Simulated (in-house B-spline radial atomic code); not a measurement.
**Og⁴⁺: binding energies from hole states**

How much more does a second hole in Og⁴⁺ cost because of the first?

Method: Dirac-Hartree-Fock, average of configuration, Fermi nucleus, basis-set limit. Code: in-house B-spline radial atomic code version 1.

**1. The system**

| Item | Value |
| --- | --- |
| element | oganesson (Z = 118) |
| charge | +4 |
| electrons | 114 |
| configuration | [Rn] 5f14 6d10 7s2 7p2 |
| Hamiltonian | Dirac-Coulomb |
| nucleus | Fermi, rms radius 6.135 fm |

Outer shells as boxes (Hund's rule):

[Rn] 5f14 6d10 7s2 7p2
```
[Rn] core
5f [↑↓][↑↓][↑↓][↑↓][↑↓][↑↓][↑↓]
6d [↑↓][↑↓][↑↓][↑↓][↑↓]
7s [↑↓]
7p [↑ ][↑ ][  ]
```

The boxes draw the filling by Hund's rule, which heavy ions in jj coupling don't follow; these runs average over all states of the configuration.

The configuration is taken from the isoelectronic series, and need not be the lowest at this charge.

Settings of the run:

```ini
Z = 118
electrons = 114.0
configuration = [Rn] 5f14 6d10 7s2 7p2
hamiltonian = dirac
method = hf
spin_polarised = False
nucleus = fermi
rms_radius = 6.1351936736526005
mass_number = 295
atomic_mass = 295.216178
speed_of_light = 137.035999084
```

The reference is known from an earlier run: -54802.878208 hartree in all. Up to eight levels, counted from the top:

| orbital | occupation | energy (eV) | <r> (bohr) |
| --- | --- | --- | --- |
| 5f5/2 | 6 | -217.97 | 0.6064 |
| 5f7/2 | 8 | -207.91 | 0.6201 |
| 6p3/2 | 4 | -155.19 | 1.058 |
| 6d3/2 | 4 | -87.756 | 1.241 |
| 6d5/2 | 6 | -80.581 | 1.313 |
| 7s1/2 | 2 | -71.544 | 1.736 |
| 7p1/2 | 0.666667 | -56.779 | 1.922 |
| 7p3/2 | 1.33333 | -42.757 | 2.408 |

Single holes known from earlier runs (ΔSCF): 2s 46730.7 eV, 2p1/2 45712.5 eV, 3p1/2 12283.3 eV, 3p3/2 8661.93 eV, 3d5/2 7226.31 eV, 4s 3852.95 eV, 4f5/2 1373.64 eV, 5d5/2 443.17 eV, 5f5/2 211.05 eV.

**2. The 2p1/2 and 4f5/2 holes**

In configurations, a minus sign after the shell means j = l − 1/2 and a plus sign j = l + 1/2; the count of electrons follows.

Changes to the settings of step 1:

```diff
@@ -1,4 +1,4 @@
 Z = 118
-electrons = 114.0
-configuration = [Rn] 5f14 6d10 7s2 7p2
+electrons = 112.0
+configuration = 1s2 2s2 2p-1 2p+4 3s2 3p6 3d10 4s2 4p6 4d10 4f-5 4f+8 5s2 5p6 5d10 5f14 6s2 6p6 6d10 7s2 7p2
 hamiltonian = dirac
```

From the run's result record (rounded, not every field):

```text
{
  "status": "converged",
  "iterations": 10,
  "energy [hartree]": {"total": -53069.8910735, "kinetic": 79718.4150488, "nuclear": -150245.665278, "coulomb": 18156.4238225, "exact_exchange": -699.064666523},
  "breit [hartree]": {"gaunt": 98.02511, "retardation": -9.979054, "frequency_dependence": -3.373477},
  "qed [hartree]": {"uehling": -45.75932, "wichmann_kroll": 2.937513},
  "recoil [hartree]": 0.05038053,
  "orbitals [hartree, bohr; first row names the columns]": [
    ["name", "occ", "eps", "<r>"],
    ["1s1/2", 2.0, -8230.7667, 0.0088135],
    ["2s1/2", 2.0, -1743.4795, 0.035974],
    ["2p1/2", 1.0, -1713.5773, 0.0274],
    ["2p3/2", 4.0, -1161.6631, 0.041714],
    ["3s1/2", 2.0, -484.03261, 0.096106],
    ["3p1/2", 2.0, -464.91595, 0.088021],
    ["3p3/2", 4.0, -329.83258, 0.11363],
    ["3d3/2", 4.0, -298.44351, 0.096477],
    ["3d5/2", 6.0, -277.08361, 0.10323],
    ["4s1/2", 2.0, -148.49814, 0.20587],
    ["4p1/2", 2.0, -138.57702, 0.20049],
    ["4p3/2", 4.0, -98.74162, 0.24524],
    ["4d3/2", 4.0, -82.84699, 0.23576],
    ["4d5/2", 6.0, -76.886008, 0.24715],
    ["4f5/2", 5.0, -56.149505, 0.22699],
    ["4f7/2", 8.0, -54.364772, 0.23086],
    ["5s1/2", 2.0, -44.691405, 0.4033],
    ["5p1/2", 2.0, -39.962389, 0.40663],
    ["5p3/2", 4.0, -27.960916, 0.48929],
    ["5d3/2", 4.0, -20.833473, 0.50868],
    ["5d5/2", 6.0, -19.152484, 0.5315],
    ["5f5/2", 6.0, -10.299151, 0.57966],
    ["5f7/2", 8.0, -9.9107213, 0.59298],
    ["6s1/2", 2.0, -12.376779, 0.78966],
    ["6p1/2", 2.0, -10.40188, 0.8252],
    ["6p3/2", 4.0, -7.3029595, 1.0133],
    ["6d3/2", 4.0, -4.6520712, 1.16],
    ["6d5/2", 6.0, -4.339751, 1.2212],
    ["7s1/2", 2.0, -3.7580492, 1.614],
    ["7p1/2", 0.66667, -3.1489333, 1.7528],
    ["7p3/2", 1.3333, -2.4809314, 2.1399]
  ],
  "sum_r [bohr^k]": {"-1": 1274.814, "1": 52.83592, "2": 50.96024},
  "energy_minus_base [hartree]": 1732.98713
}
```

Wall time 2 s (1 thread, shared host).

energy_minus_base is the energy less that of the reference run.

**3. The 3p1/2 and 5d5/2 holes**

Settings of the run:

```ini
Z = 118
electrons = 112.0
configuration = 1s2 2s2 2p6 3s2 3p-1 3p+4 3d10 4s2 4p6 4d10 4f14 5s2 5p6 5d-4 5d+5 5f14 6s2 6p6 6d10 7s2 7p2
hamiltonian = dirac
method = hf
spin_polarised = False
nucleus = fermi
rms_radius = 6.1351936736526005
mass_number = 295
atomic_mass = 295.216178
speed_of_light = 137.035999084
```

Results of the run:

```text
{
  "status": "converged",
  "iterations": 10,
  "energy [hartree]": {"total": -54333.9057283, "kinetic": 82612.0581085, "nuclear": -154661.49729, "coulomb": 18440.4343762, "exact_exchange": -724.900922712},
  "breit [hartree]": {"gaunt": 107.3024, "retardation": -10.63952, "frequency_dependence": -3.291669},
  "qed [hartree]": {"uehling": -46.55332, "wichmann_kroll": 3.002492},
  "recoil [hartree]": 0.04574803,
  "orbitals [hartree, bohr; first row names the columns]": [
    ["name", "occ", "eps", "<r>"],
    ["1s1/2", 2.0, -8200.7533, 0.0088217],
    ["2s1/2", 2.0, -1730.6152, 0.036089],
    ["2p1/2", 2.0, -1693.4689, 0.027435],
    ["2p3/2", 4.0, -1149.9047, 0.041918],
    ["3s1/2", 2.0, -479.24728, 0.096525],
    ["3p1/2", 1.0, -461.14473, 0.088784],
    ["3p3/2", 4.0, -326.24981, 0.1142],
    ["3d3/2", 4.0, -294.64094, 0.097075],
    ["3d5/2", 6.0, -274.07081, 0.10377],
    ["4s1/2", 2.0, -146.78847, 0.20683],
    ["4p1/2", 2.0, -136.7723, 0.20145],
    ["4p3/2", 4.0, -97.362245, 0.24673],
    ["4d3/2", 4.0, -81.713336, 0.23724],
    ["4d5/2", 6.0, -75.677479, 0.24907],
    ["4f5/2", 6.0, -55.229192, 0.22701],
    ["4f7/2", 8.0, -53.448867, 0.23221],
    ["5s1/2", 2.0, -44.132046, 0.40584],
    ["5p1/2", 2.0, -39.417482, 0.40969],
    ["5p3/2", 4.0, -27.533271, 0.49305],
    ["5d3/2", 4.0, -20.576151, 0.513],
    ["5d5/2", 5.0, -18.909014, 0.5388],
    ["5f5/2", 6.0, -10.211588, 0.58583],
    ["5f7/2", 8.0, -9.7569161, 0.59894],
    ["6s1/2", 2.0, -12.292907, 0.79426],
    ["6p1/2", 2.0, -10.328507, 0.8304],
    ["6p3/2", 4.0, -7.2576738, 1.0192],
    ["6d3/2", 4.0, -4.6339815, 1.1658],
    ["6d5/2", 6.0, -4.3168817, 1.2257],
    ["7s1/2", 2.0, -3.7459517, 1.6195],
    ["7p1/2", 0.66667, -3.1371055, 1.7597],
    ["7p3/2", 1.3333, -2.4719907, 2.1479]
  ],
  "sum_r [bohr^k]": {"-1": 1312.256, "1": 52.80393, "2": 51.27014},
  "energy_minus_base [hartree]": 468.97248
}
```

Wall time 2 s (1 thread, shared host).

**4. The 2s and 3p3/2 holes**

Settings of the run:

```ini
Z = 118
electrons = 112.0
configuration = 1s2 2s1 2p6 3s2 3p-2 3p+3 3d10 4s2 4p6 4d10 4f14 5s2 5p6 5d10 5f14 6s2 6p6 6d10 7s2 7p2
hamiltonian = dirac
method = hf
spin_polarised = False
nucleus = fermi
rms_radius = 6.1351936736526005
mass_number = 295
atomic_mass = 295.216178
speed_of_light = 137.035999084
```

Results of the run:

```text
{
  "status": "converged",
  "iterations": 10,
  "energy [hartree]": {"total": -52760.5089711, "kinetic": 79499.920829, "nuclear": -149680.703505, "coulomb": 18108.6152912, "exact_exchange": -688.341585876},
  "breit [hartree]": {"gaunt": 101.4138, "retardation": -9.873065, "frequency_dependence": -3.159702},
  "qed [hartree]": {"uehling": -43.49099, "wichmann_kroll": 2.829505},
  "recoil [hartree]": 0.04225588,
  "orbitals [hartree, bohr; first row names the columns]": [
    ["name", "occ", "eps", "<r>"],
    ["1s1/2", 2.0, -8223.9367, 0.008823],
    ["2s1/2", 1.0, -1746.8011, 0.036087],
    ["2p1/2", 2.0, -1711.032, 0.027297],
    ["2p3/2", 4.0, -1161.7834, 0.041793],
    ["3s1/2", 2.0, -484.72148, 0.096017],
    ["3p1/2", 2.0, -467.44808, 0.087954],
    ["3p3/2", 3.0, -331.20553, 0.11383],
    ["3d3/2", 4.0, -300.85417, 0.096235],
    ["3d5/2", 6.0, -278.77115, 0.10297],
    ["4s1/2", 2.0, -148.84661, 0.20556],
    ["4p1/2", 2.0, -139.37919, 0.19989],
    ["4p3/2", 4.0, -98.943383, 0.24452],
    ["4d3/2", 4.0, -83.511925, 0.23472],
    ["4d5/2", 6.0, -77.245558, 0.24632],
    ["4f5/2", 6.0, -56.709542, 0.22411],
    ["4f7/2", 8.0, -54.758907, 0.22959],
    ["5s1/2", 2.0, -44.698943, 0.40294],
    ["5p1/2", 2.0, -40.079162, 0.40569],
    ["5p3/2", 4.0, -27.959203, 0.48884],
    ["5d3/2", 4.0, -20.912776, 0.50723],
    ["5d5/2", 6.0, -19.189593, 0.53048],
    ["5f5/2", 6.0, -10.366169, 0.57825],
    ["5f7/2", 8.0, -9.9375373, 0.59137],
    ["6s1/2", 2.0, -12.36567, 0.78966],
    ["6p1/2", 2.0, -10.418867, 0.82402],
    ["6p3/2", 4.0, -7.2989269, 1.0132],
    ["6d3/2", 4.0, -4.6641247, 1.1576],
    ["6d5/2", 6.0, -4.3449515, 1.2198],
    ["7s1/2", 2.0, -3.7552036, 1.6146],
    ["7p1/2", 0.66667, -3.1522384, 1.751],
    ["7p3/2", 1.3333, -2.4803768, 2.1402]
  ],
  "sum_r [bohr^k]": {"-1": 1269.929, "1": 52.83884, "2": 50.87476},
  "energy_minus_base [hartree]": 2042.36924
}
```

Run time: 2 s. Hardware: 1 thread, shared host.

**5. The 3p3/2 and 4s holes**

Settings of the run:

```ini
Z = 118
electrons = 112.0
configuration = 1s2 2s2 2p6 3s2 3p-2 3p+3 3d10 4s1 4p6 4d10 4f14 5s2 5p6 5d10 5f14 6s2 6p6 6d10 7s2 7p2
hamiltonian = dirac
method = hf
spin_polarised = False
nucleus = fermi
rms_radius = 6.1351936736526005
mass_number = 295
atomic_mass = 295.216178
speed_of_light = 137.035999084
```

Results of the run:

```text
{
  "status": "converged",
  "iterations": 10,
  "energy [hartree]": {"total": -54340.0529812, "kinetic": 82988.481966, "nuclear": -154994.719425, "coulomb": 18388.4632924, "exact_exchange": -722.278814536},
  "breit [hartree]": {"gaunt": 108.1832, "retardation": -10.59712, "frequency_dependence": -3.043167},
  "qed [hartree]": {"uehling": -46.63252, "wichmann_kroll": 3.013193},
  "recoil [hartree]": 0.04412905,
  "orbitals [hartree, bohr; first row names the columns]": [
    ["name", "occ", "eps", "<r>"],
    ["1s1/2", 2.0, -8198.8578, 0.0088231],
    ["2s1/2", 2.0, -1730.424, 0.036107],
    ["2p1/2", 2.0, -1694.1278, 0.027414],
    ["2p3/2", 4.0, -1149.8512, 0.041963],
    ["3s1/2", 2.0, -480.01035, 0.096616],
    ["3p1/2", 2.0, -461.4507, 0.088576],
    ["3p3/2", 3.0, -327.3518, 0.11457],
    ["3d3/2", 4.0, -296.17615, 0.09713],
    ["3d5/2", 6.0, -274.74544, 0.10385],
    ["4s1/2", 1.0, -147.97243, 0.20717],
    ["4p1/2", 2.0, -137.70526, 0.20127],
    ["4p3/2", 4.0, -97.914065, 0.24619],
    ["4d3/2", 4.0, -82.596177, 0.23658],
    ["4d5/2", 6.0, -76.488895, 0.24812],
    ["4f5/2", 6.0, -56.354163, 0.22577],
    ["4f7/2", 8.0, -54.465698, 0.23116],
    ["5s1/2", 2.0, -44.463571, 0.40416],
    ["5p1/2", 2.0, -39.822823, 0.40769],
    ["5p3/2", 4.0, -27.800708, 0.49096],
    ["5d3/2", 4.0, -20.778011, 0.50984],
    ["5d5/2", 6.0, -19.085419, 0.53292],
    ["5f5/2", 6.0, -10.37471, 0.57972],
    ["5f7/2", 8.0, -9.9549821, 0.59258],
    ["6s1/2", 2.0, -12.328856, 0.79186],
    ["6p1/2", 2.0, -10.37502, 0.82709],
    ["6p3/2", 4.0, -7.273746, 1.0166],
    ["6d3/2", 4.0, -4.6479154, 1.1619],
    ["6d5/2", 6.0, -4.3338534, 1.2236],
    ["7s1/2", 2.0, -3.7496617, 1.6174],
    ["7p1/2", 0.66667, -3.1448494, 1.7554],
    ["7p3/2", 1.3333, -2.4750548, 2.145]
  ],
  "sum_r [bohr^k]": {"-1": 1315.079, "1": 52.87323, "2": 51.14546},
  "energy_minus_base [hartree]": 462.825227
}
```

It took 1.9 s on 1 thread, shared host.

**6. The 3d5/2 and 5f5/2 holes**

Settings of the run:

```ini
Z = 118
electrons = 112.0
configuration = 1s2 2s2 2p6 3s2 3p6 3d-4 3d+5 4s2 4p6 4d10 4f14 5s2 5p6 5d10 5f-5 5f+8 6s2 6p6 6d10 7s2 7p2
hamiltonian = dirac
method = hf
spin_polarised = False
nucleus = fermi
rms_radius = 6.1351936736526005
mass_number = 295
atomic_mass = 295.216178
speed_of_light = 137.035999084
```

Results of the run:

```text
{
  "status": "converged",
  "iterations": 10,
  "energy [hartree]": {"total": -54528.3809677, "kinetic": 83389.9602369, "nuclear": -155672.695558, "coulomb": 18485.8944325, "exact_exchange": -731.540079394},
  "breit [hartree]": {"gaunt": 109.155, "retardation": -10.75054, "frequency_dependence": -3.18437},
  "qed [hartree]": {"uehling": -46.87518, "wichmann_kroll": 3.027536},
  "recoil [hartree]": 0.04467766,
  "orbitals [hartree, bohr; first row names the columns]": [
    ["name", "occ", "eps", "<r>"],
    ["1s1/2", 2.0, -8194.8653, 0.0088239],
    ["2s1/2", 2.0, -1728.3787, 0.036113],
    ["2p1/2", 2.0, -1691.4351, 0.027431],
    ["2p3/2", 4.0, -1147.9178, 0.041943],
    ["3s1/2", 2.0, -479.07582, 0.096571],
    ["3p1/2", 2.0, -460.01221, 0.088595],
    ["3p3/2", 4.0, -325.57759, 0.11431],
    ["3d3/2", 4.0, -294.80587, 0.097133],
    ["3d5/2", 5.0, -273.57757, 0.10434],
    ["4s1/2", 2.0, -146.63712, 0.20694],
    ["4p1/2", 2.0, -136.783, 0.20164],
    ["4p3/2", 4.0, -97.212861, 0.24689],
    ["4d3/2", 4.0, -81.614263, 0.23734],
    ["4d5/2", 6.0, -75.518541, 0.24868],
    ["4f5/2", 6.0, -55.18567, 0.22726],
    ["4f7/2", 8.0, -53.294958, 0.2326],
    ["5s1/2", 2.0, -44.086659, 0.40619],
    ["5p1/2", 2.0, -39.355975, 0.40971],
    ["5p3/2", 4.0, -27.563358, 0.49352],
    ["5d3/2", 4.0, -20.446269, 0.51339],
    ["5d5/2", 6.0, -18.866738, 0.53671],
    ["5f5/2", 5.0, -10.174073, 0.58613],
    ["5f7/2", 8.0, -9.77984, 0.5995],
    ["6s1/2", 2.0, -12.279902, 0.79477],
    ["6p1/2", 2.0, -10.30618, 0.83127],
    ["6p3/2", 4.0, -7.2517473, 1.02],
    ["6d3/2", 4.0, -4.6212079, 1.1682],
    ["6d5/2", 6.0, -4.3158721, 1.229],
    ["7s1/2", 2.0, -3.7441731, 1.6203],
    ["7p1/2", 0.66667, -3.135852, 1.7604],
    ["7p3/2", 1.3333, -2.4707349, 2.149]
  ],
  "sum_r [bohr^k]": {"-1": 1320.834, "1": 52.78533, "2": 51.28013},
  "energy_minus_base [hartree]": 274.497241
}
```

Wall time 1.9 s (1 thread, shared host).

**7. What the holes cost**

| two holes | ΔSCF (eV) | less the two single holes (eV) |
| --- | --- | --- |
| 2p1/2 and 4f5/2 | 47157.0 | 70.89 |
| 3p1/2 and 5d5/2 | 12761.4 | 34.89 |
| 2s and 3p3/2 | 55575.7 | 183.07 |
| 3p3/2 and 4s | 12594.1 | 79.23 |
| 3d5/2 and 5f5/2 | 7469.45 | 32.09 |

What this shows: Two holes cost more than the sum of each, because the second electron leaves a more charged ion. The excess runs from 32.1 eV (3d5/2 and 5f5/2) to 183.1 eV (2s and 3p3/2); it tends to be largest where both holes are compact. Two partly filled shells share a symmetry and can mix in the average, which may lower the energy, in these hole states: 2p1/2 and 4f5/2; 3p1/2 and 5d5/2; 2s and 3p3/2; 3p3/2 and 4s; 2p1/2; 3p1/2; 3p3/2. Values are for the free ion, measured from the vacuum level.
